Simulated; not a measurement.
# ZrC: a trial structure relaxed, part 2 of 2

Where does this trial cell of ZrC go when cell and atoms are let free?

DFT PBE, scalar-relativistic, plane waves, PAW. The steps go on from the part before.

### 4 Spin check on a coarse mesh

Input file input.yaml:

```yaml
crystal:
  lattice:
    - [0.0, 4.8200067727, 4.8200067727]
    - [4.8200067727, 0.0, 4.8200067727]
    - [4.8200067727, 4.8200067727, 0.0]
  atoms:
    - { symbol: Zr, position: [0.25, 0.25, 0.25], spin: 1.0 }
    - { symbol: Zr, position: [0.0, 0.0, 0.0], spin: 1.0 }
    - { symbol: Zr, position: [0.625, 0.625, 0.625], spin: 1.0 }
    - { symbol: Zr, position: [0.625, 0.625, 0.125], spin: 1.0 }
    - { symbol: Zr, position: [0.625, 0.125, 0.625], spin: 1.0 }
    - { symbol: Zr, position: [0.125, 0.625, 0.625], spin: 1.0 }
    - { symbol: C, position: [0.125, 0.125, 0.125] }
    - { symbol: C, position: [0.125, 0.125, 0.625] }
    - { symbol: C, position: [0.125, 0.625, 0.125] }
    - { symbol: C, position: [0.625, 0.125, 0.125] }
    - { symbol: C, position: [0.5, 0.5, 0.5] }
    - { symbol: C, position: [0.75, 0.75, 0.75] }
basis:
  ecutwfc: 420
kpoints:
  mp_grid: { grid: [4, 4, 4] }
hamiltonian:
  xc: pbe
scf:
  occupations: { method: gaussian, width: 0.1 }
  lower_state_search: "off"
output:
  forces: true
  stress: true
  eigenvalues: true
  populations: true
magnetization:
  spin_polarized: true
```

Run with:

```
dft run input.yaml --threads 1 --pin off --max-ram 2560MiB --backend cpu --events-out ev --progress --plain --runs-dir out
```

Log (excerpt; [...] marks lines left out):

```text
[...]
SCF converged after 15 iterations
Magnetization: 0.0000 μB (48.0000 up, 48.0000 down)
Absolute magnetization: 0.0000 μB (∫|ρ↑−ρ↓|, with the PAW one-centre terms)
Spin contamination: 0.0000 ħ² per cell (⟨S²⟩ above its minimum at these occupations)
[...]
Free energy (F): -26600.109641 eV
[...]
E sigma→0 (E₀):  -26600.103098 eV
Entropy (-TS):   -0.013086 eV (-1.091 meV/atom)
Fermi energy:    9.595125 eV
[...]
--- Forces (eV/Å), atoms counted from 1 ---
  atom   1  Zr    -0.00000000     0.00000000    -0.00000000
  atom   2  Zr    -0.00000000     0.00000000     0.00000000
  atom   3  Zr     0.00000000    -0.00000000     0.00000000
  atom   4  Zr     0.00000000    -0.00000000    -0.00000000
  atom   5  Zr     0.00000000    -0.00000000     0.00000000
  atom   6  Zr     0.00000000    -0.00000000     0.00000000
  atom   7  C      0.00000000     0.00000000     0.00000000
  atom   8  C      0.00000000     0.00000000    -0.00000000
[...]
--- Stress (GPa, compression-positive) ---
       -0.017917      -0.000000       0.000000
       -0.000000      -0.017917       0.000000
       -0.000000      -0.000000      -0.017917
  P = ⅓ Tr σ = -0.0179 GPa (-0.179 kbar)
--- Band table (eV; the first three rows and the last of 16) ---
[...]
--- Löwdin populations: 12 sites ---
  site symbol       q [e]    m [muB]
     0     Zr     11.4364     0.0000
     1     Zr     11.4364     0.0000
     2     Zr     11.1143     0.0000
     3     Zr     11.1143     0.0000
     4     Zr     11.1143     0.0000
     5     Zr     11.1143     0.0000
     6      C      4.6867    -0.0000
     7      C      4.6867    -0.0000
     8      C      4.6867    -0.0000
     9      C      4.6867    -0.0000
    10      C      4.7882     0.0000
    11      C      4.7882     0.0000
  spilling = 0.003612 (of n_electrons = 96.000000)
```

It took 22 s on 1 thread of Intel Xeon at 2.60GHz (Ice Lake), shared host; peak memory 0.68 GiB.

Per atom:

| atom | Löwdin electrons |
| --- | --- |
| Zr1 | 11.44 |
| Zr2 | 11.44 |
| Zr3 | 11.11 |
| Zr4 | 11.11 |
| Zr5 | 11.11 |
| Zr6 | 11.11 |
| C7 | 4.69 |
| C8 | 4.69 |
| C9 | 4.69 |
| C10 | 4.69 |
| C11 | 4.79 |
| C12 | 4.79 |

The Löwdin counts miss 0.35 of the 96 electrons, which the atomic orbitals do not span, so they are no charges.

The same cell is solved with trial moments on Zr. The largest site moment that stays is 0.00 μB and the cell's total 0.00 μB. The workflow keeps spin only above 0.25 μB on a site, so the next run goes without spin.

### 5 Final relaxation

The end of the coarse run is made exact in the group found at a tolerance of 0.06 Å and reduced to its primitive cell.

Input file input.yaml:

```yaml
crystal:
  lattice:
    - [0.0, 4.8200067727, 4.8200067727]
    - [4.8200067727, 0.0, 4.8200067727]
    - [4.8200067727, 4.8200067727, 0.0]
  atoms:
    - { symbol: Zr, position: [0.25, 0.25, 0.25] }
    - { symbol: Zr, position: [0.0, 0.0, 0.0] }
    - { symbol: Zr, position: [0.625, 0.625, 0.625] }
    - { symbol: Zr, position: [0.625, 0.625, 0.125] }
    - { symbol: Zr, position: [0.625, 0.125, 0.625] }
    - { symbol: Zr, position: [0.125, 0.625, 0.625] }
    - { symbol: C, position: [0.125, 0.125, 0.125] }
    - { symbol: C, position: [0.125, 0.125, 0.625] }
    - { symbol: C, position: [0.125, 0.625, 0.125] }
    - { symbol: C, position: [0.625, 0.125, 0.125] }
    - { symbol: C, position: [0.5, 0.5, 0.5] }
    - { symbol: C, position: [0.75, 0.75, 0.75] }
basis:
  ecutwfc: 420
kpoints:
  mp_grid: { grid: [8, 8, 8] }
hamiltonian:
  xc: pbe
scf:
  occupations: { method: gaussian, width: 0.1 }
output:
  forces: true
  stress: true
  eigenvalues: true
relax:
  adjacent_minimum: "off"
  f_tol: 0.01
  max_steps: 80
  cell: { stress_tol: 0.05 }
```

Run with:

```
dft run input.yaml --threads 1 --pin off --max-ram 2560MiB --backend cpu --events-out ev --progress --plain --runs-dir out
```

Log:

```text
Warning: RAYON_NUM_THREADS=1 ignored (pool sized by the plan → 1); use --threads N
[... 9 set-up lines as earlier in the session ...]
Crystal: 12 atoms, lattice volume = 223.961 Å³
Basis set: ecut = 420 eV, 4381 PW (Γ), exchange–correlation on 96×96×96 points (8 copies of the dense FFT grid, shifted against one another)
Bands: 60, of which v1, the nominal top of the filled ones, is band 48 counted from 1 (47 counted from 0)
[... 1 set-up line as earlier in the session ...]
Space group: Fd-3m (ITA 227), of the structure as read, at distance tolerance 6.1e-5 Å
k-points: 29 of 512
[... 8 set-up lines as earlier in the session ...]
SCF iter   1: F=—  HF=-26600.147651 eV  |F-HF|=—  |Δ(HF+E_count)|=         —  Δρ=7.90e-3  dr2=2.31e-1  ethr=1.77e-3  ⟨swp⟩=5.2  Hψ=6739  notcnv=0
preconditioner: auto → Kerker (q_TF=auto, 2.369 Å⁻¹)  [metal: Δε(μ)=0.023 eV  Ē_g=5.237 eV  σ=0.100 eV  W_gap=0.13  n_scr=58 (ndim 8)  ℏωp=17.2 eV  f_vac=0.000  D(μ)=2.02/eV (n_scr^D=8)]
SCF iter   2: F=—  HF=-26600.113717 eV  |F-HF|=—  |Δ(HF+E_count)|=   3.39e-2  Δρ=3.73e-3  dr2=5.23e-2  ethr=2.41e-4  ⟨swp⟩=2.0  Hψ=2377  notcnv=0
SCF iter   3: F=—  HF=-26600.106464 eV  |F-HF|=—  |Δ(HF+E_count)|=   7.25e-3  Δρ=1.18e-3  dr2=4.61e-3  ethr=5.45e-5  ⟨swp⟩=2.0  Hψ=2129  notcnv=0
SCF iter   4: F=—  HF=-26600.106002 eV  |F-HF|=—  |Δ(HF+E_count)|=   4.61e-4  Δρ=2.93e-4  dr2=2.39e-4  ethr=4.81e-6  ⟨swp⟩=2.0  Hψ=2152  notcnv=0
SCF iter   5: F=—  HF=-26600.106007 eV  |F-HF|=—  |Δ(HF+E_count)|=   4.92e-6  Δρ=9.47e-5  dr2=2.27e-5  ethr=2.49e-7  ⟨swp⟩=2.0  Hψ=2713  notcnv=0
SCF iter   6: F=—  HF=-26600.105798 eV  |F-HF|=—  |Δ(HF+E_count)|=   2.09e-4  Δρ=2.24e-5  dr2=9.85e-7  ethr=2.36e-8  ⟨swp⟩=2.0  Hψ=2582  notcnv=0  defer=10
SCF iter   7: F=-26600.105799 eV  HF=-26600.105799 eV  |F-HF|=1.94e-8  |Δ(HF+E_count)|=   6.90e-7  Δρ=5.17e-6  dr2=7.53e-8  ethr=1.04e-10  ⟨swp⟩=9.2  Hψ=7711  notcnv=0
SCF 1 converged in 7 iterations: F = -26600.105799 eV  dr2 = 7.53e-8
relax step   1: F+E_penalty+E_count = -26600.10579900 eV  Δ(F+E_penalty+E_count) = +0.000e0 eV  max|allowed force component| = 2.352e-17 eV/Å  Δτ_max = 0.0000 Å  P = -0.023 GPa  Ω = 223.961 Å³  (7 SCF iters, dr2 threshold 1.00e-7 eV, accepted)
[... 2 set-up lines as earlier in the session ...]
iter 1 solved again at ethr=4.06e-7 eV; its pass at ethr=3.10e-3 eV (dr2=3.90e-4 eV) is discarded
SCF iter   1: F=—  HF=-26600.106012 eV  |F-HF|=—  |Δ(HF+E_count)|=         —  Δρ=5.51e-6  dr2=8.64e-8  ethr=4.06e-7  ⟨swp⟩=3.2  Hψ=10986  notcnv=0
eigensolver tolerance schedule: the retry pair's looser diagonalisation over-reported the residual by 4513.60 of it (diagonalisation noise at 1.45 of the residual, at the tolerance the schedule requests for it); recorded, not acted on — ethr = c·dr2/N_el stays at c = 1.0e-1
preconditioner: auto → Kerker (q_TF=auto, 2.369 Å⁻¹)  [metal: Δε(μ)=0.033 eV  Ē_g=5.291 eV  σ=0.100 eV  W_gap=0.18  n_scr=58 (ndim 8)  ℏωp=17.2 eV  f_vac=0.000  D(μ)=2.43/eV (n_scr^D=14)]
SCF iter   2: F=—  HF=-26600.105799 eV  |F-HF|=—  |Δ(HF+E_count)|=   2.13e-4  Δρ=3.55e-6  dr2=3.44e-8  ethr=9.00e-11  ⟨swp⟩=2.8  Hψ=3418  notcnv=0
SCF iter   3: F=—  HF=-26600.105799 eV  |F-HF|=—  |Δ(HF+E_count)|=   1.59e-8  Δρ=1.66e-6  dr2=8.17e-9  ethr=3.58e-11  ⟨swp⟩=2.0  Hψ=2257  notcnv=0
SCF iter   4: F=—  HF=-26600.105799 eV  |F-HF|=—  |Δ(HF+E_count)|=   1.61e-9  Δρ=6.71e-7  dr2=1.10e-9  ethr=8.51e-12  ⟨swp⟩=2.0  Hψ=1980  notcnv=0
iter 5 did not close the SCF: its close was put off for the readings that it lacked (scf_convergence_deferred on its scf_iter line)
SCF iter   5: F=-26600.105799 eV  HF=-26600.105799 eV  |F-HF|=1.09e-11  |Δ(HF+E_count)|=  7.28e-11  Δρ=1.46e-7  dr2=3.68e-11  ethr=1.14e-12  ⟨swp⟩=2.0  Hψ=2273  notcnv=0
SCF iter   6: F=-26600.105799 eV  HF=-26600.105799 eV  |F-HF|=7.28e-12  |Δ(HF+E_count)|=    0.00e0  Δρ=2.88e-8  dr2=1.51e-12  ethr=1.00e-12  ⟨swp⟩=3.2  Hψ=5424  notcnv=0
SCF 2 converged in 6 iterations: F = -26600.105799 eV  dr2 = 1.51e-12
relax step   2: F+E_penalty+E_count = -26600.10579901 eV  Δ(F+E_penalty+E_count) = -1.442e-8 eV  max|allowed force component| = 2.197e-17 eV/Å  Δτ_max = 0.0000 Å  P = -0.023 GPa  Ω = 223.961 Å³  stress off target by 2.28e-2 GPa  SCF on the basis re-selected at this cell (its energy is not comparable with the rows above)  (6 SCF iters)
basis re-selected at this cell: Δ(F+E_penalty+E_count) = -1.442e-8 eV, ΔP = +0.000 GPa vs the last step (what re-selecting the basis moved, of the pressure what is left beyond the Pulay correction that the steps carried, after the strain that the cell walked since its last selection, with what the two solves' SCF thresholds leave and, on support functions, any second-order correction that the steps lacked; it is no measure of the basis error at this ecutwfc). This SCF's stress stands 2.28e-2 GPa from its target on what of the cell is left free (relax.cell.stress_tol is 5.00e-2 GPa) and its largest allowed force component is 2.20e-17 eV/Å (relax.f_tol is 1.00e-2 eV/Å): within both
SCF converged after 6 iterations
Free energy (F): -26600.105799 eV
Harris-Foulkes:  -26600.105799 eV  (|F-HF|=7.28e-12)
Internal energy: -26600.093661 eV  (E = F + TS)
E sigma→0 (E₀):  -26600.099730 eV
Entropy (-TS):   -0.012138 eV (-1.011 meV/atom)
Fermi energy:    9.558609 eV
--- Per-component energies (eV) ---
  E_band       = -816.977252
  E_kinetic    = 2508.581428
  E_local      = -5415.710880  (includes V_loc(G=0)·N_el)
  E_nonlocal   = 640.057245
  E_hartree    = 1728.047954
  E_xc         = -1250.596323
  E_vxc        = -1491.904152  (∫ρ·V_xc dr)
  E_paw        = -18313.445835  (= ΣΔE_a)
  E_vpaw       = -514.097002  (= ΣTr[D̂ρ^β])
  E_aug_tail   = 0.000179  (compensation charges beyond the density's cutoff)
  E_ewald      = -6497.027428
  E_smearing   = -0.012138  (= −TS)
  E_closure    = 0.000000  (closes the sum)
  Σ components = -26600.105799   (vs F -26600.105799, Δ=0.00e0)
--- Forces (eV/Å), atoms counted from 1 ---
  atom   1  Zr     0.00000000     0.00000000     0.00000000
  atom   2  Zr     0.00000000    -0.00000000     0.00000000
  atom   3  Zr     0.00000000    -0.00000000    -0.00000000
  atom   4  Zr     0.00000000    -0.00000000     0.00000000
  atom   5  Zr     0.00000000    -0.00000000     0.00000000
  atom   6  Zr     0.00000000    -0.00000000    -0.00000000
  atom   7  C      0.00000000     0.00000000     0.00000000
  atom   8  C     -0.00000000     0.00000000    -0.00000000
  atom   9  C      0.00000000    -0.00000000     0.00000000
  atom  10  C      0.00000000    -0.00000000    -0.00000000
  atom  11  C      0.00000000    -0.00000000     0.00000000
  atom  12  C     -0.00000000     0.00000000     0.00000000
  max |Σ_I F_I| component: 2.20e-17 eV/Å
--- Stress (GPa, compression-positive) ---
       -0.022769      -0.000000      -0.000000
        0.000000      -0.022769       0.000000
        0.000000       0.000000      -0.022769
  P = ⅓ Tr σ = -0.0228 GPa (-0.228 kbar)
--- Band table (eV; the first three rows and the last of 29) ---
  k-point 0: bands = ["-40.1307", "-40.0800", "-40.0800", "-40.0800", "-37.2065", "-37.2045", "-18.6765", "-18.2718", "-18.2718", "-18.2718", "-18.1847", "-18.1847", "-18.0365", "-18.0365", "-18.0365", "-17.9656", "-17.9656", "-17.9656", "-15.5375", "-15.5375", "-15.5375", "-15.4932", "-15.4932", "-15.4932", "-1.9982", "0.3609", "1.4553", "1.5443", "1.5443", "1.5443", "4.6289", "4.6289", "4.6289", "7.0843", "7.0843", "7.0891", "7.0891", "7.0891", "7.9065", "8.7040", "8.7040", "8.7040", "8.8527", "8.8527", "9.4204", "9.5349", "9.5349", "9.5349", "9.7130", "9.7130", "9.7130", "9.9581", "9.9581", "9.9581", "10.3179", "10.3179", "10.3179", "11.2025", "11.2025", "11.4456"]
  k-point 1: bands = ["-40.1292", "-40.0814", "-40.0800", "-40.0800", "-37.2064", "-37.2046", "-18.6603", "-18.2700", "-18.2664", "-18.2664", "-18.1824", "-18.1824", "-18.0420", "-18.0420", "-18.0365", "-17.9863", "-17.9682", "-17.9682", "-15.5380", "-15.5380", "-15.5369", "-15.4940", "-15.4927", "-15.4927", "-1.9255", "0.3964", "1.2848", "1.5135", "1.5507", "1.5507", "4.6695", "4.6695", "4.7862", "7.0229", "7.0519", "7.0519", "7.1094", "7.1094", "7.8975", "8.4392", "8.5103", "8.5103", "8.8520", "8.8520", "9.1312", "9.3725", "9.3725", "9.5369", "9.5369", "9.6254", "9.7932", "10.2174", "10.2174", "10.2341", "10.4741", "10.4741", "10.5580", "11.3591", "11.3591", "11.4858"]
  k-point 2: bands = ["-40.1254", "-40.0853", "-40.0800", "-40.0800", "-37.2063", "-37.2047", "-18.6173", "-18.2631", "-18.2532", "-18.2532", "-18.1738", "-18.1738", "-18.0593", "-18.0593", "-18.0428", "-18.0365", "-17.9736", "-17.9736", "-15.5390", "-15.5390", "-15.5356", "-15.4956", "-15.4915", "-15.4915", "-1.7254", "0.4887", "0.8990", "1.4127", "1.5663", "1.5663", "4.7752", "4.7752", "5.1782", "6.8696", "6.9817", "6.9817", "7.1588", "7.1588", "7.7372", "8.0442", "8.1371", "8.1371", "8.7898", "8.7898", "8.8139", "8.9997", "8.9997", "9.5351", "9.5351", "9.9110", "10.0667", "10.0762", "10.4693", "10.4693", "10.8153", "10.8153", "11.3526", "11.4948", "11.4948", "11.7390"]
  k-point 28: bands = ["-40.1054", "-40.1054", "-40.0800", "-40.0800", "-37.2055", "-37.2055", "-18.3965", "-18.3965", "-18.1959", "-18.1959", "-18.1418", "-18.1418", "-18.1332", "-18.1332", "-18.0683", "-18.0683", "-18.0141", "-18.0141", "-15.5444", "-15.5444", "-15.5154", "-15.5154", "-15.4864", "-15.4864", "-0.5873", "-0.5873", "0.9574", "0.9574", "1.5819", "1.5819", "5.4130", "5.4130", "6.2440", "6.2440", "6.6027", "6.6027", "6.7950", "6.7950", "7.3788", "7.3788", "8.0178", "8.0178", "8.1256", "8.1256", "8.5503", "8.5503", "8.6547", "8.6547", "10.8000", "10.8000", "10.8234", "10.8234", "10.8977", "10.8977", "11.1588", "11.1588", "11.7025", "11.7025", "11.7525", "11.7525"]
--- Relaxed structure (1 steps of the walk, 1 accepted, 1 SCFs on fresh bases) ---
  F+E_penalty+E_count = -26600.10579901 eV   max|allowed force component| = 2.197e-17 eV/Å   (the final SCF, on the basis selected at the relaxed cell)
  cell:  # Å, volume = 223.9613 Å³
    - [0.0, 4.8200067727, 4.8200067727]
    - [4.8200067727, 0.0, 4.8200067727]
    - [4.8200067727, 4.8200067727, 0.0]
  atoms:
    - { symbol: Zr, position: [0.25, 0.25, 0.25] }
    - { symbol: Zr, position: [0.0, 0.0, 0.0] }
    - { symbol: Zr, position: [0.625, 0.625, 0.625] }
    - { symbol: Zr, position: [0.625, 0.625, 0.125] }
    - { symbol: Zr, position: [0.625, 0.125, 0.625] }
    - { symbol: Zr, position: [0.125, 0.625, 0.625] }
    - { symbol: C, position: [0.125, 0.125, 0.125] }
    - { symbol: C, position: [0.125, 0.125, 0.625] }
    - { symbol: C, position: [0.125, 0.625, 0.125] }
    - { symbol: C, position: [0.625, 0.125, 0.125] }
    - { symbol: C, position: [0.5, 0.5, 0.5] }
    - { symbol: C, position: [0.7499999999999999, 0.7499999999999999, 0.7499999999999999] }
```

Run time: 40 s. Hardware: 1 thread of Intel Xeon at 2.60GHz (Ice Lake), shared host; peak memory 0.71 GiB.

Relaxation path:

| step | E - E(step 1) (eV/cell) | largest force component (eV/Å) | pressure (GPa) | volume (Å³) |
| --- | --- | --- | --- | --- |
| 1 | 0.0000 | 0.0000 | -0.02 | 223.96 |
| 2 | 0.0000 | 0.0000 | -0.02 | 223.96 |

Step 1 is the start. Step 2 repeats the geometry before it on a plane-wave basis chosen anew for that cell, so its energy need not be comparable with the rows above.

|  | before | after | change |
| --- | --- | --- | --- |
| a (Å) | 6.817 | 6.817 | 0.0 % |
| b (Å) | 6.817 | 6.817 | 0.0 % |
| c (Å) | 6.817 | 6.817 | 0.0 % |
| volume (Å³/atom) | 18.66 | 18.66 | 0.0 % |
| shortest distance (Å) | 2.087 | 2.087 | 0.0 % |
| space group (0.01 Å) | Fd-3m | Fd-3m | same |

The run keeps the 48 symmetry operations of the start, so it could not have lowered the symmetry.

### 6 What came out

What follows sums up all 2 parts. Changes of volume or cell count from the first structure of part 1.

| quantity | value |
| --- | --- |
| symmetry at the end (tolerance 0.05 Å) | space group Fd-3m (No. 227) |
| conventional cell | a = 9.640 Å, b = 9.640 Å, c = 9.640 Å, α = 90.00°, β = 90.00°, γ = 90.00° |
| volume | 18.66 Å³/atom |
| energy over the elements | +0.71 eV/atom |
| gap on the mesh | none (metal) |

In words: The space group Fd-3m (No. 227) is kept, and the volume per atom grows by 12.9 % from the first guess. The formation energy is positive, so the separate elements lie lower. No finished test with a distortion of lower symmetry is shown, so the end may be a saddle point. Other magnetic orders were not searched.
